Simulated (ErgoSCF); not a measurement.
# B3PW91(Ergo)/Turbomole-SV run of C8H10 (SMILES CCc1ccccc1)

Aim: the energy change on altering one bond length of C8H10 at B3PW91(Ergo)/Turbomole-SV, from 2 runs. 

The calculation is run with ErgoSCF 3.8.

1 further run of the same task is left out (set aside as unsound or not needed).

### 1 The molecule

C8H10 has 18 atoms, charge 0, and is taken as a singlet. As SMILES, `CCc1ccccc1`. The shape is that of a PBE0-D4/def2-TZVP optimisation. This is one conformer, not always the lowest.

Some bond lengths: C1–C2 1.525 Å, C2–C3 1.501 Å, C3–C4 1.392 Å, C4–C5 1.386 Å, C5–C6 1.387 Å, C6–C7 1.387 Å, C3–C8 1.392 Å, C7–C8 1.386 Å, C1–H9 1.093 Å, C1–H10 1.093 Å, C1–H11 1.093 Å, C2–H12 1.094 Å, C2–H13 1.094 Å, C4–H14 1.086 Å, C5–H15 1.084 Å, C6–H16 1.084 Å. Some angles: C1–C2–C3 112.3°, C2–C3–C4 120.8°, C2–C3–C8 120.8°, C4–C3–C8 118.3°, C3–C4–C5 121.0°, C4–C5–C6 120.1°, C5–C6–C7 119.5°, C6–C7–C8 120.1°, C3–C8–C7 121.0°, C1–C2–H12 109.5°.

### 2 A single-point energy at B3PW91(Ergo)/Turbomole-SV

The input, mol.xyz:

```xyz
18
C8H10
C      2.478500     0.173600    -0.482700
C      1.451700    -0.937500    -0.287200
C      0.076800    -0.400000    -0.014700
C     -0.799900    -0.120500    -1.058800
C     -2.053200     0.418900    -0.813500
C     -2.452400     0.688700     0.487000
C     -1.589500     0.412900     1.537200
C     -0.337500    -0.126800     1.285500
H      2.541500     0.805800     0.406200
H      3.471700    -0.237200    -0.679300
H      2.202800     0.814500    -1.323600
H      1.424800    -1.570200    -1.179500
H      1.762700    -1.579100     0.542800
H     -0.495900    -0.333800    -2.079200
H     -2.723100     0.624700    -1.641000
H     -3.433200     1.107100     0.681600
H     -1.894600     0.614400     2.558000
H      0.331100    -0.344200     2.112900
```

The input, ergo.in:

```
set_nthreads(1)
molecule "mol.xyz"
spin_polarization = 0
tmpdir = "."
scf.output_mulliken_pop = 1
basis = "Turbomole-SV"
scf.use_diagonalization = 1
scf.max_number_of_iterations = 80
run "B3PW91"
```

Command:

```sh
ergo ergo.in
```

The log of the run, cut to the lines that bear on the results:

```text
[...]
INDF Weighted mixed functional:
[...]
INSC Energy   1 =       -135.28504402307
[...]
INDE E_LUMO =         -0.00549386102
[...]
INSC Energy  19 =       -310.49065781545  ( diff     -0.000000000040473 )
[...]
RESC CONVERGED after  19 iterations.
RESC FINAL ENERGY:       -310.49065781545
[...]
INSC SCF: dipole_moment_x [atomic units] =       0.15186051
INSC SCF: dipole_moment_y [atomic units] =      -0.02597251
INSC SCF: dipole_moment_z [atomic units] =      -0.02974005
[...]
```

Wall time 2.6 min (1 thread of Intel Xeon Platinum 8375C at 2.90GHz (Ice Lake), shared host); peak memory 0.26 GiB.

### 3 The distorted shape

The input, input.xyz:

```xyz
18
C8H10
C      2.465902     0.047176    -0.660457
C      1.439102    -1.063924    -0.464957
C      0.064202    -0.526424    -0.192457
C     -0.812498    -0.246924    -1.236557
C     -2.065798     0.292476    -0.991257
C     -2.464998     0.562276     0.309243
C     -1.602098     0.286476     1.359443
C     -0.350098    -0.253224     1.107743
H      2.541500     0.805800     0.406200
H      3.459102    -0.363624    -0.857057
H      2.190202     0.688076    -1.501357
H      1.412202    -1.696624    -1.357257
H      1.750102    -1.705524     0.365043
H     -0.508498    -0.460224    -2.256957
H     -2.735698     0.498276    -1.818757
H     -3.445798     0.980676     0.503843
H     -1.907198     0.487976     2.380243
H      0.318502    -0.470624     1.935143
```

The input, run.inp:

```
# single point, C8H10
set_nthreads(1)
tmpdir = "."
basis = "Turbomole-SV"
scf.use_diagonalization = 1
scf.output_mulliken_pop = 1
scf.max_number_of_iterations = 80
molecule "input.xyz"
run "B3PW91"
```

Command:

```sh
ergo run.inp
```

The log of the run, cut to the lines that bear on the results:

```text
[...]
INDF Weighted mixed functional:
[...]
INSC Energy   1 =       -134.92775168729
[...]
INDE E_LUMO =         -0.00554184587
[...]
INSC Energy  21 =       -310.47235506056  ( diff      0.000000000000341 )
[...]
RESC CONVERGED after  21 iterations.
RESC FINAL ENERGY:       -310.47235506056
[...]
INSC SCF: dipole_moment_x [atomic units] =       0.13122229
INSC SCF: dipole_moment_y [atomic units] =      -0.07573167
INSC SCF: dipole_moment_z [atomic units] =      -0.07778101
[...]
```

Wall time 3.7 min (1 thread of Intel Xeon Platinum 8375C at 2.90GHz (Ice Lake), shared host); peak memory 0.26 GiB.

### 4 What came out

Level: B3PW91(Ergo)/Turbomole-SV.

```
                                                         quantity          value
                                        first shape: total energy  -310.49066 Eh
                                       first shape: dipole moment         0.40 D
                                    distorted shape: total energy  -310.47236 Eh
                                   distorted shape: dipole moment         0.43 D
energy change with the C1–H9 bond stretched from 1.093 to 1.311 Å       0.498 eV
```

**Reading.** With the C1–H9 bond stretched from 1.093 to 1.311 Å the energy rises by 0.50 eV (11.5 kcal/mol). The first shape isn't relaxed at this level, so the change isn't measured from a minimum. Mulliken charges (first shape) run from -0.11 on C3 to +0.02 on H10.
